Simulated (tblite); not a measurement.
# C₆H₁₈O₇S₃Si₂: conformers and averaged spectra

Computed with tblite 0.8.0 (tight binding) and PySCF 2.14.0 (DFT, with response routines of our own); each step states its level. Atoms count from 0 throughout.

## Step 1: The starting structure

36 atoms, charge 0, multiplicity 1; geometry from: MMFF94s geometry.

Bonds of the start (Å): C10–H27 1.09, C10–H28 1.09, C10–S11 1.78, C14–C15 1.52, C14–H29 1.10, C14–H30 1.10, C15–H31 1.10, C15–H32 1.09, C15–O16 1.43, C4–C5 1.52, C4–H21 1.10, C4–H22 1.09, C5–H23 1.09, C5–H24 1.10, C5–S6 1.78, C9–C10 1.52, C9–H25 1.10, C9–H26 1.10, O0–S1 1.45, O16–Si17 1.66, S11–C14 1.77, S11–O12 1.45, S11–O13 1.44, S1–C4 1.76 and more.

## Step 2: GFN2-xTB relaxation, conformer 1

Job settings and geometry (Å):

```
{"job": {"xc": "GFN2-xTB", "basis": "xTB", "kind": "relax"}, "charge": 0, "multiplicity": 1}
O     -4.835800    -0.155000     3.170100
S     -3.978000    -0.599500     2.086500
O     -4.397400    -1.697400     1.248700
Si    -2.153000    -1.211400     3.070500
C     -3.696200     0.822300     1.089600
C     -2.489300     0.824400     0.172200
S     -2.532700    -0.420700    -1.098100
O     -2.053200    -1.666700    -0.531800
O     -3.827600    -0.330100    -1.729000
C     -1.357800     0.092600    -2.322700
C      0.035500    -0.484600    -2.161000
S      0.929000     0.279000    -0.825400
O      0.796300     1.717500    -0.987800
O      0.526900    -0.334800     0.414200
C      2.616500    -0.164800    -1.144300
C      3.535600     0.389900    -0.066000
O      4.874500     0.012200    -0.403200
Si     6.102500     0.474800     0.614100
H     -1.293200    -2.105300     2.256500
H     -2.408100    -1.930800     4.371900
H     -1.345500    -0.000800     3.417500
H     -3.613100     1.675500     1.772900
H     -4.608800     0.978600     0.517800
H     -1.575400     0.711600     0.748200
H     -2.442400     1.792800    -0.342000
H     -1.768300    -0.270700    -3.273600
H     -1.363900     1.190200    -2.372500
H      0.612600    -0.273800    -3.064600
H      0.039500    -1.562700    -1.995700
H      2.680800    -1.265400    -1.165600
H      2.902400     0.206600    -2.135400
H      3.451300     1.485100    -0.044900
H      3.259100    -0.011500     0.904000
H      5.851200    -0.083400     1.969200
H      7.398900    -0.012100     0.082900
H      6.116500     1.964300     0.688300
```

The run is started by

```
$ OMP_NUM_THREADS=1 python ens_run.py task.json out
```

One launch serves the whole session.

Q: Estimate the wall time of this first job on 1 thread of Intel Xeon Platinum 8375C at 2.90GHz, shared host.

About 26 s.
